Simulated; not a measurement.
# RaF2 (CdI2 type): from the first guess to the electronic structure

What volume does RaF2 (CdI2 type) take, and is it a metal or an insulator at this level? The pressure is brought towards zero step by step, and the electronic structure follows. The start comes from a prototype table, not from a measured structure.

Method: DFT PBEsol, scalar-relativistic, plane waves, PAW.

**1. The starting structure**

It takes space group P-3m1 (No. 164, trigonal). Conventional cell: a = 4.244 Å, b = 4.244 Å, c = 6.846 Å, α = 90.00°, β = 90.00°, γ = 120.00°. Ra (site symmetry -3m) is surrounded by 6 F at 3.00 Å. F (site symmetry 3m) has 3 Ra at 3.00 Å as nearest neighbours.

Coordinates:

```
CELL_PARAMETERS angstrom
4.24395 0.00000 0.00000
-2.12198 3.67537 0.00000
0.00000 0.00000 6.84637
ATOMIC_POSITIONS crystal
Ra 0.00000 0.00000 0.00000
F 0.33333 0.66667 0.25200
F 0.66667 0.33333 0.74800
```

**2. The first run (PBEsol, 6×6×4 mesh)**

Input file input.yaml:

```yaml
crystal:
  lattice:
    - [4.2439501302, 0.0, 0.0]
    - [-2.1219750651, 3.6753686251, 0.0]
    - [0.0, 0.0, 6.8463723799]
  atoms:
    - { symbol: Ra, position: [0.0, 0.0, 0.0] }
    - { symbol: F, position: [0.3333333333, 0.6666666667, 0.252] }
    - { symbol: F, position: [0.6666666667, 0.3333333333, 0.748] }
basis:
  ecutwfc: 600
  ecutrho_ratio: 5
kpoints:
  mp_grid: { grid: [6, 6, 4] }
hamiltonian:
  xc: pbesol
scf:
  occupations: { method: gaussian, width: 0.05 }
output:
  forces: true
  stress: true
  eigenvalues: true
```

Command:

```bash
$ dft run input.yaml --threads 4 --pin off --max-ram 4096MiB --backend cpu --events-out ev --progress --plain --runs-dir out
```

Output, cut to the lines that bear on the results:

```text
Warning: RAYON_NUM_THREADS=4 ignored (pool sized by the plan → 4); use --threads N
[...]
Pseudopotentials: kind: paw
Pseudopotential: Ra, paw, valence charge 20, recommended cutoff 540 eV (normal), Ra.paw
Pseudopotential: F, paw, valence charge 7, recommended cutoff 420 eV (normal), F.paw
Functional definition: PBEsol
[...]
Crystal: 3 atoms, lattice volume = 106.790 Å³
Basis set: ecut = 600 eV, 3609 PW (Γ), exchange–correlation on 80×80×128 points (8 copies of the dense FFT grid, shifted against one another)
Bands: 21, of which v1, the nominal top of the filled ones, is band 17 counted from 1 (16 counted from 0)
Symmetry: 12 space group operations
Space group: P-3m1 (ITA 164), of the structure as read, at distance tolerance 4.7e-5 Å
[...]
SCF iter  11: F=-16789.745308 eV  HF=-16789.745308 eV  |F-HF|=5.22e-9  |Δ(HF+E_count)|=   1.71e-7  Δρ=1.62e-6  dr2=2.41e-9  ethr=1.02e-10  ⟨swp⟩=3.0  Hψ=1974  notcnv=0
[...]
SCF converged after 11 iterations
Free energy (F): -16789.745308 eV
[...]
E sigma→0 (E₀):  -16789.745308 eV
Fermi energy:    2.232728 eV
[...]
--- Forces (eV/Å), atoms counted from 1 ---
  atom   1  Ra     0.00000000    -0.00000000     0.00000000
  atom   2  F     -0.00000000     0.00000000    -2.21550022
  atom   3  F      0.00000000    -0.00000000     2.21550022
[...]
--- Stress (GPa, compression-positive) ---
       -3.579023       0.000000      -0.000000
        0.000000      -3.579023       0.000000
       -0.000000      -0.000000     -11.611129
  P = ⅓ Tr σ = -6.2564 GPa (-62.564 kbar)
--- Band table (eV; the first three rows and the last of 24) ---
[... band rows left out ...]
[...]
```

Wall time 4.8 s (4 threads of Arm Neoverse N1, shared host); peak memory 0.68 GiB.

This gives: volume 35.597 Å³/atom, pressure -6.26 GPa, gap on the mesh 4.10 eV.

**3. Shape and atoms relaxed at this volume (PBEsol, 6×6×4 mesh)**

input.yaml: that of step 2 with these lines changed.

```diff
@@ -22 +22,5 @@
   eigenvalues: true
+relax:
+  f_tol: 0.04
+  max_steps: 40
+  cell: { stress_tol: 0.4, fix: [volume] }
```

Command:

```bash
$ dft run input.yaml --threads 4 --pin off --max-ram 4096MiB --backend cpu --events-out ev --progress --plain --runs-dir out
```

Output:

```text
Warning: RAYON_NUM_THREADS=4 ignored (pool sized by the plan → 4); use --threads N
Engine: dft, aarch64-unknown-linux-gnu
[... 4 set-up lines as earlier in the session ...]
  exchange = pbesol_x
  correlation = pbesol_c
Crystal: 3 atoms, lattice volume = 106.790 Å³
Basis set: ecut = 600 eV, 3609 PW (Γ), exchange–correlation on 80×80×128 points (8 copies of the dense FFT grid, shifted against one another)
Bands: 21, of which v1, the nominal top of the filled ones, is band 17 counted from 1 (16 counted from 0)
[... 2 set-up lines as earlier in the session ...]
k-points: 24 of 144
Non-local potential: Ra, projectors of the file, l = 0: 3, l = 1: 3, l = 2: 3, l = 3: 3
Non-local potential: F, projectors of the file, l = 0: 2, l = 1: 2, l = 2: 1
PAW form: soft (Blöchl's): semilocal exchange-correlation on the pseudo side does not see the compensation charge
PAW frozen core: Ra, regenerated for the run's functional, and the local potential with it (the file was generated under x = pbe(κ = 0.804, μ = 0.2195149727645171), c = pbe(β = 0.06672455060314922))
PAW frozen core: F, regenerated for the run's functional, and the local potential with it (the file was generated under x = pbe(κ = 0.804, μ = 0.2195149727645171), c = pbe(β = 0.06672455060314922))
PAW one-centre angular grid: Ra, 590 points (default); XC on 64 Gauss nodes
PAW one-centre angular grid: F, 110 points (default); XC on 64 Gauss nodes
Initial density: superposition of atomic densities (chi_scale 0.1, normalization cell, long waves kept (reshape's long-wave potential 0.42 eV rms))
Initial wavefunctions: pseudopotential atomic-orbital guess
Functional: x = pbesol(κ = 0.804, μ = 0.12345679012345678), c = pbesol(β = 0.046)
SCF iter   1: F=—  HF=-16805.862635 eV  |F-HF|=—  |Δ(HF+E_count)|=         —  Δρ=3.17e-1  dr2=1.41e2  ethr=3.10e-3  ⟨swp⟩=13.8  Hψ=4316  notcnv=0
preconditioner: auto → Resta (q_TF=auto, 2.254 Å⁻¹)  ε∞=3.7  [insulator: Δε(μ)=0.788 eV  Ē_g=10.291 eV  σ=0.050 eV  W_gap=1.00  n_scr=22 (ndim 8)  ℏωp=16.9 eV  f_vac=0.272  D(μ)=0.00/eV (n_scr^D=0)  ε∞_Penn≈3.7]
SCF iter   2: F=—  HF=-16803.200534 eV  |F-HF|=—  |Δ(HF+E_count)|=    2.66e0  Δρ=2.45e-1  dr2=4.08e1  ethr=3.10e-3  ⟨swp⟩=7.1  Hψ=2711  notcnv=0  defer=1
SCF iter   3: F=—  HF=-16791.373453 eV  |F-HF|=—  |Δ(HF+E_count)|=    1.18e1  Δρ=8.27e-2  dr2=6.38e0  ethr=3.10e-3  ⟨swp⟩=4.5  Hψ=1396  notcnv=0
SCF iter   4: F=—  HF=-16789.735634 eV  |F-HF|=—  |Δ(HF+E_count)|=    1.64e0  Δρ=1.72e-2  dr2=2.50e-1  ethr=3.10e-3  ⟨swp⟩=4.3  Hψ=1264  notcnv=0  defer=1
SCF iter   5: F=—  HF=-16789.734425 eV  |F-HF|=—  |Δ(HF+E_count)|=   1.21e-3  Δρ=4.46e-3  dr2=2.88e-2  ethr=7.34e-4  ⟨swp⟩=3.4  Hψ=1023  notcnv=0  defer=1
SCF iter   6: F=—  HF=-16789.743225 eV  |F-HF|=—  |Δ(HF+E_count)|=   8.80e-3  Δρ=1.22e-3  dr2=2.69e-3  ethr=8.46e-5  ⟨swp⟩=3.2  Hψ=912  notcnv=0
SCF iter   7: F=—  HF=-16789.745407 eV  |F-HF|=—  |Δ(HF+E_count)|=   2.18e-3  Δρ=8.11e-4  dr2=1.04e-3  ethr=7.91e-6  ⟨swp⟩=2.2  Hψ=770  notcnv=0  defer=1
SCF iter   8: F=—  HF=-16789.745420 eV  |F-HF|=—  |Δ(HF+E_count)|=   1.28e-5  Δρ=4.43e-4  dr2=3.19e-4  ethr=3.07e-6  ⟨swp⟩=2.0  Hψ=644  notcnv=0
SCF iter   9: F=—  HF=-16789.745366 eV  |F-HF|=—  |Δ(HF+E_count)|=   5.33e-5  Δρ=1.60e-4  dr2=4.91e-5  ethr=9.39e-7  ⟨swp⟩=2.0  Hψ=580  notcnv=0
SCF iter  10: F=—  HF=-16789.745308 eV  |F-HF|=—  |Δ(HF+E_count)|=   5.86e-5  Δρ=7.01e-6  dr2=3.49e-8  ethr=2.94e-10  ⟨swp⟩=9.6  Hψ=3907  notcnv=0
SCF iter  11: F=-16789.745308 eV  HF=-16789.745308 eV  |F-HF|=5.21e-9  |Δ(HF+E_count)|=   1.72e-7  Δρ=1.62e-6  dr2=2.43e-9  ethr=1.03e-10  ⟨swp⟩=3.0  Hψ=1974  notcnv=0
SCF 1 converged in 11 iterations: F = -16789.745308 eV  dr2 = 2.43e-9
relax step   1: F+E_penalty+E_count = -16789.74530803 eV  Δ(F+E_penalty+E_count) = +0.000e0 eV  max|allowed force component| = 2.216e0 eV/Å  Δτ_max = 0.0000 Å  P = -6.256 GPa  Ω = 106.790 Å³  fix = [volume]  reactions: volume -6.256 GPa  (11 SCF iters, dr2 threshold 1.00e-7 eV, accepted)
[... 13 lines left out ...]
relax step   2: F+E_penalty+E_count = -16790.54909893 eV  Δ(F+E_penalty+E_count) = -8.038e-1 eV  max|allowed force component| = 1.648e0 eV/Å  Δτ_max = 0.1951 Å  P = -5.088 GPa  Ω = 106.790 Å³  energy of the carried Pulay correction = -1.688e-18 eV  fix = [volume]  reactions: volume -5.088 GPa  (7 SCF iters, dr2 threshold 3.00e-7 eV, accepted)
[... 11 lines left out ...]
relax step   3: F+E_penalty+E_count = -16791.07579464 eV  Δ(F+E_penalty+E_count) = -5.267e-1 eV  max|allowed force component| = 1.064e0 eV/Å  Δτ_max = 0.1950 Å  P = -3.505 GPa  Ω = 106.790 Å³  energy of the carried Pulay correction = -1.688e-18 eV  fix = [volume]  reactions: volume -3.505 GPa  (7 SCF iters, dr2 threshold 3.00e-7 eV, accepted)
[... 11 lines left out ...]
relax step   4: F+E_penalty+E_count = -16791.37154253 eV  Δ(F+E_penalty+E_count) = -2.957e-1 eV  max|allowed force component| = 4.412e-1 eV/Å  Δτ_max = 0.1999 Å  P = -1.377 GPa  Ω = 106.790 Å³  energy of the carried Pulay correction = +1.125e-18 eV  fix = [volume]  reactions: volume -1.377 GPa  (7 SCF iters, dr2 threshold 3.00e-7 eV, accepted)
[... 9 lines left out ...]
relax step   5: F+E_penalty+E_count = -16791.42949017 eV  Δ(F+E_penalty+E_count) = -5.795e-2 eV  max|allowed force component| = 2.827e-2 eV/Å  Δτ_max = 0.1466 Å  P = +0.583 GPa  Ω = 106.790 Å³  fix = [volume]  reactions: volume +0.583 GPa  (6 SCF iters, dr2 threshold 3.00e-7 eV, accepted)
[... 9 lines left out ...]
relax step   6: F+E_penalty+E_count = -16791.43255936 eV  Δ(F+E_penalty+E_count) = -3.069e-3 eV  max|allowed force component| = 1.573e-2 eV/Å  Δτ_max = 0.0104 Å  P = +0.233 GPa  Ω = 106.790 Å³  energy of the carried Pulay correction = -1.688e-18 eV  fix = [volume]  reactions: volume +0.233 GPa  (6 SCF iters, dr2 threshold 3.00e-7 eV, accepted)
[... 9 lines left out ...]
relax step   7: F+E_penalty+E_count = -16791.43256170 eV  Δ(F+E_penalty+E_count) = -2.337e-6 eV  max|allowed force component| = 1.570e-2 eV/Å  Δτ_max = 0.0000 Å  P = +0.234 GPa  Ω = 106.790 Å³  fix = [volume]  reactions: volume +0.234 GPa  stress off target by 2.85e-1 GPa on what of the cell is left free  SCF on the basis re-selected at this cell (its energy is not comparable with the rows above)  (4 SCF iters)
basis re-selected at this cell: Δ(F+E_penalty+E_count) = -2.337e-6 eV, ΔP = +0.001 GPa vs the last step (what re-selecting the basis moved, of the pressure what is left beyond the Pulay correction that the steps carried, after the strain that the cell walked since its last selection, with what the two solves' SCF thresholds leave and, on support functions, any second-order correction that the steps lacked; it is no measure of the basis error at this ecutwfc). This SCF's stress stands 2.85e-1 GPa from its target on what of the cell is left free (relax.cell.stress_tol is 4.00e-1 GPa) and its largest allowed force component is 1.57e-2 eV/Å (relax.f_tol is 4.00e-2 eV/Å): within both
SCF converged after 4 iterations
Free energy (F): -16791.432562 eV
Harris-Foulkes:  -16791.432562 eV  (|F-HF|=6.80e-10)
Internal energy: -16791.432562 eV  (E = F + TS)
E sigma→0 (E₀):  -16791.432562 eV
Fermi energy:    2.772967 eV
--- Per-component energies (eV) ---
  E_band       = -762.943179
  E_kinetic    = 739.430014
  E_local      = -6405.470274  (includes V_loc(G=0)·N_el)
  E_nonlocal   = 636.302779
  E_hartree    = 2610.566228
  E_xc         = -752.956722
  E_vxc        = -400.687267  (∫ρ·V_xc dr)
  E_paw        = -11647.057947  (= ΣΔE_a)
  E_vpaw       = -553.652443  (= ΣTr[D̂ρ^β])
  E_aug_tail   = 0.000364  (compensation charges beyond the density's cutoff)
  E_ewald      = -1972.550105
  E_core_change = 0.303100  (= ΣΔE_core)
  E_smearing   = -0.000000  (= −TS)
  E_closure    = -0.000000  (closes the sum)
  Σ components = -16791.432562   (vs F -16791.432562, Δ=0.00e0)
--- Forces (eV/Å), atoms counted from 1 ---
  atom   1  Ra    -0.00000000    -0.00000000     0.00000000
  atom   2  F      0.00000000     0.00000000    -0.01569734
  atom   3  F     -0.00000000    -0.00000000     0.01569734
  max |Σ_I F_I| component: 1.39e-17 eV/Å
--- Stress (GPa, compression-positive) ---
        0.376628      -0.000000       0.000000
       -0.000000       0.376628       0.000000
        0.000000       0.000000      -0.051415
  P = ⅓ Tr σ = 0.2339 GPa (2.339 kbar)
--- Band table (eV; the first three rows and the last of 24) ---
  k-point 0: bands = ["-58.8880", "-58.8699", "-58.8699", "-58.8228", "-58.8228", "-25.1221", "-18.9782", "-18.8941", "-6.7827", "-6.6490", "-6.6490", "-1.4073", "-1.4073", "-0.9909", "-0.4560", "-0.1235", "-0.1235", "5.4726", "9.0238", "9.5631", "9.5631"]
  k-point 1: bands = ["-58.8880", "-58.8699", "-58.8699", "-58.8228", "-58.8228", "-25.1221", "-18.9783", "-18.8940", "-6.7848", "-6.6490", "-6.6490", "-1.4069", "-1.4069", "-0.9770", "-0.4735", "-0.1242", "-0.1242", "5.8203", "8.2572", "9.4834", "9.5454"]
  k-point 2: bands = ["-58.8880", "-58.8699", "-58.8699", "-58.8228", "-58.8228", "-25.1221", "-18.9784", "-18.8938", "-6.7868", "-6.6489", "-6.6489", "-1.4065", "-1.4065", "-0.9624", "-0.4918", "-0.1249", "-0.1249", "6.7023", "6.9432", "9.4574", "9.5280"]
  k-point 23: bands = ["-58.8879", "-58.8699", "-58.8699", "-58.8226", "-58.8226", "-24.9777", "-19.0748", "-19.0748", "-7.0382", "-7.0162", "-7.0162", "-1.0888", "-0.5084", "-0.5084", "-0.2293", "-0.2152", "-0.2152", "8.2063", "8.2063", "8.6659", "9.8663"]
--- Relaxed structure (6 steps of the walk, 6 accepted, 1 SCFs on fresh bases) ---
  F+E_penalty+E_count = -16791.43256170 eV   max|allowed force component| = 1.570e-2 eV/Å   (the final SCF, on the basis selected at the relaxed cell)
  cell:  # Å, volume = 106.7903 Å³
    - [4.265766417034413, -8.111491706160276e-34, -1.6064855119362455e-18]
    - [-2.1328832085172067, 3.6942620837623252, 8.032427559681224e-19]
    - [-2.591594552309817e-18, -7.41126776034626e-34, 6.776523040176493]
  atoms:
    - { symbol: Ra, position: [-1.3838391984626508e-34, 2.2998217038474495e-34, 0.0] }
    - { symbol: F, position: [0.33333333333333337, 0.6666666666666667, 0.1459446446931231] }
    - { symbol: F, position: [0.6666666666666666, 0.33333333333333337, 0.8540553553068769] }
```

Wall time 24 s (4 threads of Arm Neoverse N1, shared host); peak memory 0.71 GiB.

Step by step:

```tsv
step	energy from step 1 (meV/atom)	largest force component (eV/Å)	pressure (GPa)	volume (Å³/atom)
1	0.0	2.216	-6.26	35.597
2	-267.9	1.648	-5.09	35.597
3	-443.5	1.064	-3.50	35.597
4	-542.1	0.441	-1.38	35.597
5	-561.4	0.028	0.58	35.597
6	-562.4	0.016	0.23	35.597
7	-562.4	0.016	0.23	35.597
```

Step 1 is the start. Step 7 repeats the geometry before it on a plane-wave basis chosen anew for the final cell, which leaves the energy as it was.

This gives: volume 35.597 Å³/atom, pressure 0.23 GPa, gap on the mesh 5.40 eV.

[end of part 1 of 4]
